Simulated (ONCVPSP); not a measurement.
**An ONCV potential for arsenic, from input to tests**

Aim: build the potential from the settings below, then test how well it stands in for the atom: other configurations, scattering, ghost states and the plane-wave cutoff that it needs.

Method: ONCVPSP 4.0.1, PBE, scalar-relativistic.

## 1. Starting point

Typed settings, in words:

| Quantity | Value |
| --- | --- |
| element | arsenic (As, Z = 33) |
| type | optimised norm-conserving Vanderbilt (ONCV) |
| frozen core | [Ar] 3d10 |
| valence charge | 5 |
| reference configuration | 4s2 4p3 |
| partial waves | 4s: rc 1.50 bohr, ncon 4, nbas 8, qcut 4.3 1/bohr, 2 projectors, debl 3.1 Ha; 4p: rc 1.85 bohr, ncon 5, nbas 7, qcut 4.7 1/bohr, 1 projector; d scattering state at 0.35 Ha: rc 1.80 bohr, ncon 4, nbas 7, qcut 6 1/bohr, 2 projectors, debl 1 Ha |
| local potential | polynomial inside 1.20 bohr (lpopt 5, dvloc0 1 Ha) |
| core correction | Teter function, fcfact 3.75, rcfact 1.15 |

The nodes and maxima of the atom's own shells, from an earlier all-electron run, set the scale for the radii.

All-electron outer shells of the reference configuration (PBE, scalar-relativistic, ld1.x):

```tsv
shell	level (eV)	outermost node (bohr)	outermost maximum (bohr)
3p	-133.68	0.22	0.52
3d	-40.65	–	0.47
4s	-14.49	0.73	1.61
4p	-5.19	0.78	2.00
```

## 2. Generation

File As.dat:

```
# ATOM AND REFERENCE CONFIGURATION
# atsym  z   nc   nv     iexc    psfile
  As 33.00    6    2        4      upf
#
#   n    l    f
    1    0    2.00
    2    0    2.00
    2    1    6.00
    3    0    2.00
    3    1    6.00
    3    2   10.00
    4    0    2.00
    4    1    3.00
#
# PSEUDOPOTENTIAL AND OPTIMIZATION
# lmax
    2
#
#   l,   rc,      ep,       ncon, nbas, qcut
    0    1.50    0.00    4    8    4.30
    1    1.85    0.00    5    7    4.70
    2    1.80    0.35    4    7    6.00
#
# LOCAL POTENTIAL
# lloc, lpopt,  rc(5),   dvloc0
    4    5    1.20    1.00
#
# VANDERBILT-KLEINMAN-BYLANDER PROJECTORs
# l, nproj, debl
    0    2    3.10
    1    1    0.60
    2    2    1.00
#
# MODEL CORE CHARGE
# icmod, fcfact, rcfact
    3    3.75    1.15
#
# LOG DERIVATIVE ANALYSIS
# epsh1, epsh2, depsh
   -2.00    5.00    0.02
#
# OUTPUT GRID
# rlmax, drl
    6.00    0.01
#
# TEST CONFIGURATIONS
# ncnf
    4
# nvcnf
#   n    l    f
    2
    4    0    2.00
    4    1    2.00
#
    2
    4    0    2.00
    4    1    1.00
#
    2
    4    0    2.00
    4    1    0.00
#
    2
    4    0    1.00
    4    1    4.00
#
```

The run is started by

```
$ oncvpsp.x < As.dat > As.out
```

Output in As.out (without the consistency checks and plot data):

```text
ONCVPSP  (Optimized Norm-Conservinng Vanderbilt PSeudopotential)
scalar-relativistic version 4.0.1

#   n    l    f        energy (Ha)
    1    0    2.00    -4.3068475E+02
    2    0    2.00    -5.4637418E+01
    2    1    6.00    -4.7908348E+01
    3    0    2.00    -6.9936029E+00
    3    1    6.00    -4.9125576E+00
    3    2   10.00    -1.4936966E+00
    4    0    2.00    -5.3265325E-01
    4    1    3.00    -1.9091332E-01

Reference configufation results
  iterations    23
  all-electron total energy (Ha)   -2.26080651D+03

Begin loop to  construct optimized pseudo wave functions
and semi-local pseudopoentials for all angular momenta

   Wellstate for l =  0  n =  6
     eigenvalue =   2.5673
     asymptotic potential =   3.0673
     half-point radius =  3.3460

Calculating optimized projector #   1

 for l=   0

    Fraction of norm inside rc  0.287642
    Optimizing pswf for qcut=   4.30 a_B^-1,  ecut=   9.24 Ha
    Residual kinetic energy error=  1.56D-03 Ha

    Energy error per electron        Cutoff
         Ha          eV             Ha
         0.01000     0.27211        6.80
         0.00100     0.02721        9.96
         0.00010     0.00272       34.94
         0.00001     0.00027       67.61

Calculating optimized projector #   2

 for l=   0

    Fraction of norm inside rc  0.093153
    Optimizing pswf for qcut=   4.30 a_B^-1,  ecut=   9.24 Ha
    Residual kinetic energy error=  7.79D-03 Ha

    Energy error per electron        Cutoff
         Ha          eV             Ha
         0.01000     0.27211        9.03
         0.00100     0.02721       37.98
         0.00010     0.00272      100.57
         0.00001     0.00027      117.41

Calculating optimized projector #   1

 for l=   1

    Fraction of norm inside rc  0.275939
    Optimizing pswf for qcut=   4.71 a_B^-1,  ecut=  11.08 Ha
    Residual kinetic energy error=  2.58D-04 Ha

    Energy error per electron        Cutoff
         Ha          eV             Ha
         0.01000     0.27211        2.59
         0.00100     0.02721        8.88
         0.00010     0.00272       12.77
         0.00001     0.00027       24.26

   Wellstate for l =  2  n =  4
     eigenvalue =   0.3500
     asymptotic potential =   0.8500
     half-point radius =  4.2172

   Wellstate for l =  2  n =  5
     eigenvalue =   1.3500
     asymptotic potential =   1.8500
     half-point radius =  4.0315

Calculating optimized projector #   1

 for l=   2

    Fraction of norm inside rc  0.107402
    Optimizing pswf for qcut=   6.00 a_B^-1,  ecut=  18.03 Ha
    Residual kinetic energy error=  6.67D-04 Ha

    Energy error per electron        Cutoff
         Ha          eV             Ha
         0.01000     0.27211        9.79
         0.00100     0.02721       16.94
         0.00010     0.00272       46.85
         0.00001     0.00027       57.78

Calculating optimized projector #   2

 for l=   2

    Fraction of norm inside rc  0.183317
    Optimizing pswf for qcut=   6.00 a_B^-1,  ecut=  18.03 Ha
    Residual kinetic energy error=  1.77D-02 Ha

    Energy error per electron        Cutoff
         Ha          eV             Ha
         0.01000     0.27211       21.45
         0.00100     0.02721       64.77
         0.00010     0.00272       75.60
         0.00001     0.00027      103.04

Construct Vanderbilt / Kleinmman-Bylander projectors

B matrix Hermiticity error, ll=   0
   1   2   -2.1490E-04

  Orthonormal projector coefficients  9.5413E+00  1.4566E+00

B matrix Hermiticity error, ll=   2
   1   2    3.9419E-05

  Orthonormal projector coefficients -1.2236E+01  1.0761E+00

Model core correction analysis
  based on d2Exc/dn_idn_j

d2excae - all-electron derivatives

   -3.124703D-02   -2.436467D-02
   -2.436428D-02   -2.496708D-02

d2excps - pseudofunction derivatives with no core correction

   -3.933033D-02   -2.766857D-02
   -2.767116D-02   -2.615590D-02

rms 2nd derivative error    4.706494E-03

rmatch, rhocmatch    1.3640    1.0736

Teter function model core charge with specified parameters

d2excps - pseudofunction derivatives with core correction

   -3.519834D-02   -2.604301D-02
   -2.604461D-02   -2.565581D-02

rms 2nd derivative error    2.330645E-03

Pseudoatom total energy   -6.181888

Diagnostic tests using Vanderbilt-Kleinman-Bylander pseudopotentials
  1 or more projectors used as specified by nproj input data

   l    rcore       rmatch      e in        delta e   norm test  slope test

   0   1.5009734   1.5465462  -0.5326533  -0.0000026   1.0000363   0.9999945
   0   1.5009734   1.5465462   2.5673467   0.0000022   1.0004553   1.0004553

   1   1.8505564   1.9067433  -0.1909133   0.0000001   1.0000020   0.9999728

   2   1.8068013   1.8616597   0.3500000   0.0000111   1.0001982   1.0001982
run_diag: lschvkbbe ERROR   2   3   2  60  1.34999999E+00  1.16499999E+00
   2   1.8068013   1.8616597   1.3500000  -0.1850000   0.2759556   0.7194966

 Testing for bound ghosts
   n   l    E NL Schr. Eq   E Basis Diag.   E Cutoff

   1   0       -0.532656       -0.522297    115.51

   2   1       -0.190913       -0.178136     44.58

       2                       -0.737031     78.11  WARNING - GHOST(-)

 Testing for highly-localized positive-energy ghosts
       l    <radius>/rc     E Basis Diag.   E Cutoff

       0        0.326367        3.824916    115.51  WARNING - GHOST(+)

Test configuration 0

   n   l     f        eae           eps        diff
   1   0  2.0000 -430.68474654
   2   0  2.0000  -54.63741766
   2   1  6.0000  -47.90834793
   3   0  2.0000   -6.99360286
   3   1  6.0000   -4.91255763
   3   2 10.0000   -1.49369658
   4   0  2.0000   -0.53265325   -0.53265587   -2.62D-06
   4   1  3.0000   -0.19091332   -0.19091322    9.60D-08

    Total energies and differences
      AE_ref= -2.26080651D+03  AE_tst= -2.26080651D+03  dif=  0.00D+00
      PS_ref= -6.18188787D+00  PS_tst= -6.18188787D+00  dif= -1.24D-14
      PSP excitation error=  1.24D-14

Test configuration 1

   n   l     f        eae           eps        diff
   1   0  2.0000 -431.04793338
   2   0  2.0000  -54.99773572
   2   1  6.0000  -48.26903610
   3   0  2.0000   -7.35274464
   3   1  6.0000   -5.27167127
   3   2 10.0000   -1.85213267
   4   0  2.0000   -0.85830378   -0.85843945   -1.36D-04
   4   1  2.0000   -0.49022998   -0.49024514   -1.52D-05

    Total energies and differences
      AE_ref= -2.26080651D+03  AE_tst= -2.26047028D+03  dif=  3.36D-01
      PS_ref= -6.18188787D+00  PS_tst= -5.84561961D+00  dif=  3.36D-01
      PSP excitation error= -4.00D-05

Test configuration 2

   n   l     f        eae           eps        diff
   1   0  2.0000 -431.48242963
   2   0  2.0000  -55.42607330
   2   1  6.0000  -48.69813149
   3   0  2.0000   -7.77848885
   3   1  6.0000   -5.69728781
   3   2 10.0000   -2.27619489
   4   0  2.0000   -1.22918273   -1.22978045   -5.98D-04
   4   1  1.0000   -0.83306953   -0.83330988   -2.40D-04

    Total energies and differences
      AE_ref= -2.26080651D+03  AE_tst= -2.25981179D+03  dif=  9.95D-01
      PS_ref= -6.18188787D+00  PS_tst= -5.18691973D+00  dif=  9.95D-01
      PSP excitation error= -2.52D-04

Test configuration 3

   n   l     f        eae           eps        diff
   1   0  2.0000 -431.97662462
   2   0  2.0000  -55.91023323
   2   1  6.0000  -49.18349980
   3   0  2.0000   -8.25834629
   3   1  6.0000   -6.17686237
   3   2 10.0000   -2.75313011
   4   0  2.0000   -1.63281311   -1.63337765   -5.65D-04

    Total energies and differences
      AE_ref= -2.26080651D+03  AE_tst= -2.25879371D+03  dif=  2.01D+00
      PS_ref= -6.18188787D+00  PS_tst= -4.16846361D+00  dif=  2.01D+00
      PSP excitation error= -6.27D-04

Test configuration 4

   n   l     f        eae           eps        diff
   1   0  2.0000 -430.74810593
   2   0  2.0000  -54.69860503
   2   1  6.0000  -47.96944350
   3   0  2.0000   -7.05614089
   3   1  6.0000   -4.97483366
   3   2 10.0000   -1.55439446
   4   0  1.0000   -0.56486363   -0.56483895    2.47D-05
   4   1  4.0000   -0.21454709   -0.21455345   -6.36D-06

    Total energies and differences
      AE_ref= -2.26080651D+03  AE_tst= -2.26046043D+03  dif=  3.46D-01
      PS_ref= -6.18188787D+00  PS_tst= -5.83578128D+00  dif=  3.46D-01
      PSP excitation error= -2.71D-05
```

It took 4.5 s on 1 thread of Intel Xeon Platinum 8259CL at 2.50GHz, shared host.

Partial waves on a coarse radial grid (AE all-electron, PS pseudo):

```tsv
r (bohr)	4p AE	4p PS	4s AE	4s PS
0.093	0.1669	0.0027	0.1581	0.0098
0.185	0.0671	0.0108	0.1653	0.0222
0.278	-0.1277	0.0246	-0.1187	0.0408
0.370	-0.2511	0.0438	-0.3252	0.0683
0.463	-0.2796	0.0691	-0.3746	0.1074
0.555	-0.2360	0.1002	-0.3001	0.1577
0.648	-0.1496	0.1375	-0.1558	0.2186
0.740	-0.0447	0.1803	0.0133	0.2867
0.833	0.0658	0.2289	0.1836	0.3615
0.925	0.1711	0.2812	0.3367	0.4395
1.018	0.2684	0.3368	0.4689	0.5197
1.110	0.3535	0.3926	0.5752	0.5961
1.203	0.4276	0.4475	0.6586	0.6651
1.295	0.4893	0.4983	0.7193	0.7206
1.388	0.5407	0.5441	0.7613	0.7613
1.480	0.5815	0.5825	0.7864	0.7864
1.573	0.6136	0.6138	0.7979	0.7978
1.665	0.6372	0.6372	0.7977	0.7976
1.758	0.6538	0.6538	0.7881	0.7881
1.850	0.6638	0.6638	0.7713	0.7713
1.943	0.6684	0.6684	0.7484	0.7484
2.035	0.6682	0.6682	0.7215	0.7215
2.128	0.6640	0.6640	0.6912	0.6912
2.220	0.6565	0.6565	0.6591	0.6591
2.313	0.6461	0.6461	0.6254	0.6254
2.405	0.6335	0.6335	0.5915	0.5914
```

Densities times 4π (e/bohr³); a dash where the program caps the true core:

```tsv
r (bohr)	pseudo valence	true core	model core
0.093	0.02482	–	3.981
0.278	0.06653	–	3.644
0.463	0.1745	–	3.05
0.648	0.3627	–	2.326
0.833	0.6031	–	1.608
1.018	0.8496	–	0.9995
1.203	1.026	2.553	0.5525
1.388	1.063	0.9477	0.2667
1.573	0.9713	0.3699	0.1093
1.758	0.8168	0.1509	0.03619
1.943	0.6518	0.06363	0.008777
2.128	0.5031	0.02755	0.001193
2.313	0.3803	0.01216	1.5e-05
```

## 3. Transferability, from the output's test configurations

Energies count from the reference configuration 4s2 4p3; the error is all-electron less pseudo.

```tsv
valence configuration	charge	ΔE all-electron (eV)	error AE − PS (meV)
4s2 4p2	+1	9.149	-1.1
4s2 4p1	+2	27.068	-6.9
4s2 4p0	+3	54.771	-17
4s1 4p4	0	9.417	-0.7
```

## 4. Does it scatter like the atom?

Taken from the files of the generation run. The phase is arctan(r·R′/R) of the radial function R, unwrapped, with energies in Ha. A pole is an energy at which the radial function vanishes at the test radius. The pseudo phase is shifted by a multiple of π to meet the all-electron one at the reference energy. Levels narrower than the energy grid can be missing from the poles. The last column is the largest difference on the grid between −0.5 and +0.5 Ha.

```tsv
channel	radius (bohr)	reference (Ha)	poles AE	poles PS	window around the reference with phases within 0.05 rad (Ha)	largest difference near zero (rad)
s	1.52	-0.53	3.35	3.32, 3.94	below 3.8	0.001
p	1.87	-0.19	1.96	1.61, 4.58	below 1.6	0.006
d	1.83	0.35	-1.43, 3.58	-0.72, 3.79	-0.5 to 4.6	0.024
```

Phases (rad) along the scan:

```tsv
E (Ha)	d AE	d PS	p AE	p PS
-1.98	1.118	1.226	1.110	1.101
-1.62	0.362	1.182	1.010	1.000
-1.26	-1.797	1.111	0.841	0.830
-0.90	-1.952	0.887	0.521	0.510
-0.54	-2.075	-2.006	-0.065	-0.070
-0.18	-2.244	-2.234	-0.703	-0.703
0.18	-2.529	-2.528	-1.077	-1.080
0.54	-3.036	-3.036	-1.273	-1.282
0.90	-3.662	-3.661	-1.389	-1.406
1.26	-4.086	-4.086	-1.467	-1.495
1.62	-4.316	-4.316	-1.525	-1.573
1.98	-4.452	-4.450	-1.573	-1.659
2.34	-4.540	-4.536	-1.617	-1.802
2.70	-4.603	-4.597	-1.659	-2.319
3.06	-4.653	-4.643	-1.706	-4.106
3.42	-4.695	-4.680	-1.762	-4.484
3.78	-4.733	-4.712	-1.838	-4.598
4.14	-4.771	-4.739	-1.956	-4.660
4.50	-4.811	-4.766	-2.177	-4.704
4.86	-4.858	-4.791	-2.681	-4.741
```

## 5. Convergence and ghost test

From the same output: the cutoffs (Ha) at which the residual kinetic energy of the hardest occupied pseudo-wave falls to 1 and 0.1 mHa per electron are 10.0 Ha and 35 Ha.

The program's own ghost test: GHOST(-) flagged for d at -20.1 eV; GHOST(+) flagged for s at 104.1 eV.

Cutoff (Ha) at which the first wave of each channel reaches a given error (Ha per electron):

```tsv
error	s	p	d
1.0e-02	6.8	2.6	9.8
3.2e-03	8.4	6.5	13.7
1.0e-03	10.0	8.9	16.9
3.2e-04	18.3	10.8	28.2
1.0e-04	34.9	12.8	46.8
3.2e-05	59.4	20.9	52.4
1.0e-05	67.6	24.3	57.8
```

## 6. Outcome

| quantity | value |
| --- | --- |
| cutoffs for 1 and 0.1 mHa per electron, occupied waves | 10.0 Ha and 35 Ha |
| bound ghosts | d at -20.06 eV |
| GHOST(+) flags | s at 104 eV |
| largest test error (AE − PS) | -17 meV, for 4s2 4p0 |
| largest phase difference near zero energy, channels read | 0.024 rad |
| rms error of d²Exc/dn², without and with the model core | 4.71 and 2.33 mHa |

**Reading.** It has a bound ghost (d), a state that the atom doesn't have, and that rules the file out. The worst unpolarised test, 4s2 4p0, is off by 17 meV on 54.8 eV; by total energies transferability rates as good. Atomic tests can pass in spite of a ghost, since they solve only for the levels asked. It counts as soft on the atom at that tolerance, with 10.0 Ha needed at the looser tolerance. The tighter tolerance needs 35 Ha, and converged work needs a cutoff nearer that. That counts occupied waves only; other projectors can need more. Near zero energy the phases of the channels with partial waves agree within 0.024 rad. The program also flags highly localised states, GHOST(+) (s). These are tests on the free atom; a crystal test is still owed.
